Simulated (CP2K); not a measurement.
Runs of CP2K 2026.2 on TePd. Symmetry: P-6m2, No. 187, hexagonal system. The conventional cell has a = 4.035 Å, b = 4.035 Å, c = 3.938 Å, α = 90.00°, β = 90.00°, γ = 120.00°. Pd (site symmetry -6m2) has 6 Te at 3.05 Å as nearest neighbours. Te (site symmetry -6m2) is surrounded by 6 Pd at 3.05 Å. Measurements of this composition are mostly on another form, of space group No. 194.

| level | gap on the mesh (eV) | pressure (GPa) | relaxed volume (Å³/atom) | largest force (eV/Å) |
| --- | --- | --- | --- | --- |
| LDA | none | 0.0 | 22.18 | 0.02 |
| PBEsol | none | 0.0 | 22.55 | 0.02 |
| WC | none | 0.0 | (a) | 0.01 |
| PBE | none | 0.0 | 23.49 | - |

Alike in all rows: task relaxation of cell and atoms; potentials or basis POTENTIAL_UZH Pd GTH-PBE-q18, Te GTH-PBE-q6; TZVP-MOLOPT-PBE-GTH basis; no spin polarisation; cell relaxed; k mesh 6 × 6 × 5; smearing fermi-dirac 0.05 eV.

Q: Estimate the missing entries.

A: (a) 22.65.


A k mesh can miss the band edges, and the runs leave out spin-orbit coupling on Pd, Te.

A gap of «none» marks a metal or a gap under the smearing width.

Not every run made on this cell is shown here.

Wall times with 2 atoms in the input: PBE cell relaxation, 5.4 min; WC cell relaxation, 6.4 min; LDA cell relaxation, 6.5 min; PBEsol cell relaxation, 6.6 min. They ran on one thread of Arm Neoverse V2. The times give a sense of scale, and aren't a controlled comparison. The hosts were shared with other jobs.
